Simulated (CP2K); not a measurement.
**SiHCl2OF (SMILES O[Si](F)(Cl)Cl): PM3**

Aim: the vertical singlet–triplet gap of SiHCl2OF at PM3, from 2 runs. 

The results are computed with CP2K 2026.2.

11 further runs of the same task are left out: 6 that didn't finish, 5 set aside as unsound or not needed. Runs told in other sessions of the task aren't counted.

## (1) The structure to begin with

The species is SiHCl2OF (6 atoms), meant as a singlet with charge 0. As SMILES, `O[Si](F)(Cl)Cl`. Geometry: relaxed at PBE0-D4/def2-TZVP. This is one conformer, not always the lowest.

Bond lengths: O1–Si2 1.612 Å, Si2–F3 1.579 Å, Si2–Cl4 2.026 Å, Si2–Cl5 2.011 Å, O1–H6 0.959 Å. Angles: O1–Si2–F3 111.1°, O1–Si2–Cl4 111.7°, O1–Si2–Cl5 107.8°, F3–Si2–Cl4 106.6°, F3–Si2–Cl5 108.3°, Cl4–Si2–Cl5 111.3°, Si2–O1–H6 118.9°.

## (2) The energy at PM3

qs.inp reads:

```
&GLOBAL
  PROJECT qs
  RUN_TYPE ENERGY
  PRINT_LEVEL MEDIUM
&END
&FORCE_EVAL
  METHOD QS
  &DFT
    &QS
      METHOD PM3
      EPS_DEFAULT 1.0E-10
      &SE
        &COULOMB
          CUTOFF [angstrom] 50
          RC_RANGE [angstrom] 0
        &END
        &EXCHANGE
          CUTOFF [angstrom] 50
          RC_RANGE [angstrom] 0
        &END
      &END
    &END
    &POISSON
      PERIODIC NONE
      POISSON_SOLVER ANALYTIC
    &END
    &SCF
      SCF_GUESS ATOMIC
      EPS_SCF 1.0E-07
      MAX_SCF 40
      &OT
        MINIMIZER DIIS
        PRECONDITIONER FULL_ALL
      &END
      &OUTER_SCF
        EPS_SCF 1.0E-07
        MAX_SCF 10
      &END
    &END
    &PRINT
      &MOMENTS
        PERIODIC F
        REFERENCE COM
        MAX_MOMENT 1
      &END
      &MO_CUBES
        NLUMO 3
        NHOMO -1
        WRITE_CUBE F
      &END
      &HIRSHFELD OFF
      &END
    &END
  &END
  &SUBSYS
    &CELL
      ABC 12.5 13 13
      PERIODIC NONE
    &END
    &COORD
      O     -0.507700     0.453700     1.122500
      Si     0.219500     0.013400    -0.247400
      F      1.583200    -0.726700     0.044400
      Cl    -0.921300    -1.272900    -1.319600
      Cl     0.618000     1.683900    -1.294500
      H     -0.949600    -0.215500     1.648500
    &END
    &TOPOLOGY
      &CENTER_COORDINATES
      &END
    &END
  &END
&END
```

On the command line:

```console
$ OMP_NUM_THREADS=1 cp2k.psmp qs.inp > qs.out
```

Standard output:

```text
CP2K| version string:                                       CP2K version 2026.2
[...]
 GLOBAL| Method name                                                        CP2K
[...]
 GLOBAL| Run type                                                         ENERGY
[...]
                             - Atoms:                                          6
[...]
                             - Spherical basis functions:                     21
[...]
 Number of electrons:                                                         32
[...]
     1 OT DIIS     0.15E+00    0.0     0.29175281       -49.8346192250 -4.98E+01
[...]
     5 OT DIIS     0.15E+00    0.0     0.00000006       -53.7288596195 -6.40E-12
  *** SCF run converged in     5 steps ***
  Core-core repulsion energy [eV]:                           2036.19792333545820
  Core Hamiltonian energy [eV]:                             -2382.92296777759748
  Two-electron integral energy [eV]:                        -2230.62315768073768
  Electronic energy [eV]:                                   -3498.23454661796632
  Total energy [eV]:                                        -1462.03662328250812
  Atomic reference energy [eV]:                              1450.98651867472449
  Heat of formation [kcal/mol]:                              -254.82148604474216
[...]
 SE_DIPOLE| Moment [Debye]          0.17630523       0.92797422      -2.28054092
 SE_DIPOLE| Derivative [a.u.]       0.00000000       0.00000000       0.00000000
 *** WARNING in qs_scf_post_se.F:140 :: Printing of MO cube files not ***
 *** implemented for Semi-Empirical method.                           ***
 ENERGY| Total FORCE_EVAL ( QS ) energy [hartree]            -53.728859619546540
[...]
```

Wall time 0.84 s (1 thread of Arm Neoverse N1, shared host); peak memory 0.14 GiB.

## (3) The triplet

Edit qs.inp of step 2 so:

```diff
@@ -1,3 +1,3 @@
 &GLOBAL
-  PROJECT qs
+  PROJECT_NAME qs
   RUN_TYPE ENERGY
@@ -6,4 +6,7 @@
 &FORCE_EVAL
-  METHOD QS
+  METHOD Quickstep
   &DFT
+    MULTIPLICITY 3
+    LSD T
+    # Quickstep
     &QS
@@ -39,2 +42,3 @@
     &END
+    # extra output
     &PRINT
@@ -54,3 +58,5 @@
   &END
+  # structure
   &SUBSYS
+    # vacuum box
     &CELL
```

On the command line:

```console
$ OMP_NUM_THREADS=1 cp2k.psmp qs.inp > qs.out
```

Standard output:

```text
CP2K| version string:                                       CP2K version 2026.2
[...]
 GLOBAL| Method name                                                        CP2K
[...]
 GLOBAL| Run type                                                         ENERGY
[...]
                             - Atoms:                                          6
[...]
                             - Spherical basis functions:                     21
[...]
 Number of electrons:                                                         17
[...]
     1 OT DIIS     0.15E+00    0.0     0.13793618       -50.0176453872 -5.00E+01
[...]
    22 OT DIIS     0.15E+00    0.0     0.00000008       -53.5826696797 -1.03E-11
  *** SCF run converged in    22 steps ***
  Core-core repulsion energy [eV]:                           2036.19792333545820
  Core Hamiltonian energy [eV]:                             -2363.17590939535967
  Two-electron integral energy [eV]:                        -2262.16121330749684
  Electronic energy [eV]:                                   -3494.25651604910809
  Total energy [eV]:                                        -1458.05859271364966
  Atomic reference energy [eV]:                              1450.98651867472449
  Heat of formation [kcal/mol]:                              -163.08591456663106
[...]
 SE_DIPOLE| Moment [Debye]          2.71635919       3.93633840      -0.02045725
 SE_DIPOLE| Derivative [a.u.]       0.00000000       0.00000000       0.00000000
 *** WARNING in qs_scf_post_se.F:140 :: Printing of MO cube files not ***
 *** implemented for Semi-Empirical method.                           ***
 ENERGY| Total FORCE_EVAL ( QS ) energy [hartree]            -53.582669679710015
[...]
```

Wall time 1.6 s (1 thread of Arm Neoverse N1, shared host); peak memory 0.14 GiB.

## (4) Results

At PM3:

```
                                        quantity            value
                           singlet: total energy     -53.72886 Eh
                          singlet: dipole moment           2.47 D
                      singlet: heat of formation  -254.8 kcal/mol
                           triplet: total energy     -53.58267 Eh
                          triplet: dipole moment           4.78 D
                      triplet: heat of formation  -163.1 kcal/mol
vertical energy of the triplet above the singlet         3.978 eV
```

**Reading.** At this shape the triplet lies 3.98 eV (92 kcal/mol) above the singlet.
